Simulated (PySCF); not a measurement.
**Two attempts at ZnNH2 (SMILES [NH2][Zn])**

Aim: a single-point energy of ZnNH2 at UMP2/aug-pcseg-1 (density fitting).

The results are computed with PySCF 2.14.0.

### Step 1. The molecule

The species is ZnNH2 (4 atoms), meant as a doublet with charge 0. SMILES: `[NH2][Zn]`. Geometry: relaxed at PBE0-D4/def2-TZVP.

Bond lengths: N1–Zn2 1.893 Å, N1–H3 1.017 Å, N1–H4 1.017 Å. Angles: Zn2–N1–H3 111.1°, Zn2–N1–H4 111.1°, H3–N1–H4 106.0°.

### Step 2. First attempt

Input file job.py:

```python
from pyscf import gto, scf, mp

system = gto.M(
    atom='''
N   -0.287500   0.194300   0.090800
Zn   1.472700  -0.164600   0.686900
H   -0.844000  -0.656000   0.057600
H   -0.285700   0.565800  -0.855600
''',
    basis='aug-pcseg-1',
    max_memory=1860,
    verbose=4,
    spin=2,
)

calc0 = scf.UHF(system)
calc0 = calc0.density_fit()
calc0.max_cycle = 100
calc0.kernel()
if not calc0.converged:
    calc0 = calc0.newton().run(calc0.mo_coeff, calc0.mo_occ)

pt = mp.MP2(calc0).run()
etot = pt.e_tot
print('E = %.10f Eh' % etot)
```

Command:

```
$ OMP_NUM_THREADS=1 python job.py
```

Standard output:

```text
RuntimeError: Electron number 39 and spin 2 are not consistent
Note mol.spin = 2S = Nalpha - Nbeta, not 2S+1
```

Wall time 0.36 s (1 thread of Intel Xeon 6975P-C (Granite Rapids), shared host); peak memory 0.095 GiB.

### Step 3. Diagnosis

The program refused the input.

The log says `RuntimeError: Electron number 39 and spin 2 are not consistent`. Cause: the electron count doesn't fit the spin or reference typed: an even count needs an odd multiplicity, an odd count an even one. To mend it: multiplicity 2 in place of 3.

### Step 4. Try two

Input file job.py:

```python
from pyscf import gto, scf, mp

molecule = gto.M(
    atom='''
N   -0.287500   0.194300   0.090800
Zn   1.472700  -0.164600   0.686900
H   -0.844000  -0.656000   0.057600
H   -0.285700   0.565800  -0.855600
''',
    verbose=4,
    max_memory=1860,
    basis='aug-pcseg-1',
    spin=1,
)

hf = scf.UHF(molecule)
hf = hf.density_fit()
hf.max_cycle = 100
hf.kernel()
if not hf.converged:
    hf = hf.newton().run(hf.mo_coeff, hf.mo_occ)

pt = mp.MP2(hf).run()
etot = pt.e_tot
print('Final energy', etot)
```

Command:

```
$ OMP_NUM_THREADS=1 python job.py
```

Standard output:

```text
PySCF version 2.14.0

[INPUT] num. atoms = 4
[INPUT] num. electrons = 39
[INPUT] charge = 0
[INPUT] spin (= nelec alpha-beta = 2S) = 1
[INPUT] symmetry False subgroup None
[INPUT] Mole.unit = angstrom
[INPUT] Symbol           X                Y                Z      unit          X                Y                Z       unit  Magmom
[INPUT]  1 N     -0.287500000000   0.194300000000   0.090800000000 AA   -0.543296260812   0.367173786003   0.171587132111 Bohr   0.0
[INPUT]  2 Zn     1.472700000000  -0.164600000000   0.686900000000 AA    2.782999663647  -0.311048920103   1.298052874964 Bohr   0.0
[INPUT]  3 H     -0.844000000000  -0.656000000000   0.057600000000 AA   -1.594928849133  -1.239660337715   0.108848224775 Bohr   0.0
[INPUT]  4 H     -0.285700000000   0.565800000000  -0.855600000000 AA   -0.539894753788   1.069207041279  -1.616849672178 Bohr   0.0

nuclear repulsion = 79.2819132593452
number of shells = 11
number of NR pGTOs = 153
number of NR cGTOs = 88
basis = aug-pcseg-1
ecp = {}

[... 33 lines left out ...]
WARN: Even tempered Gaussians are generated as DF auxbasis for  H N Zn
[... 62 lines left out ...]
converged SCF energy = -1833.14890186921  <S^2> = 0.75940192  2S+1 = 2.0093799
[... 1 line left out ...]
******** <class 'pyscf.mp.dfump2.DFUMP2'> ********
nocc = (np.int64(20), np.int64(19)), nmo = (88, 88)
E(DFUMP2) = -1833.65905891525  E_corr = -0.51015704603801
E(SCS-DFUMP2) = -1833.6176384958  E_corr = -0.46873662658196
E_corr(same-spin) = -0.165521340765752
E_corr(oppo-spin) = -0.344635705272258
Final energy -1833.659058915252
```

Wall time 1.6 s (1 thread of Intel Xeon 6975P-C (Granite Rapids), shared host); peak memory 0.19 GiB.

### Step 5. Summary of results

At UMP2/aug-pcseg-1 (density fitting):

| quantity | value |
| --- | --- |
| total energy | -1833.65906 Eh |
| dipole moment (Hartree–Fock density) | 1.51 D |
| HOMO energy (Hartree–Fock orbitals) (highest over α and β) | -7.95 eV |
| LUMO energy (Hartree–Fock orbitals) (lowest over α and β) | 0.13 eV |
| correlation energy | -510.2 mEh |
| ⟨S²⟩ of the reference determinant | 0.759 |
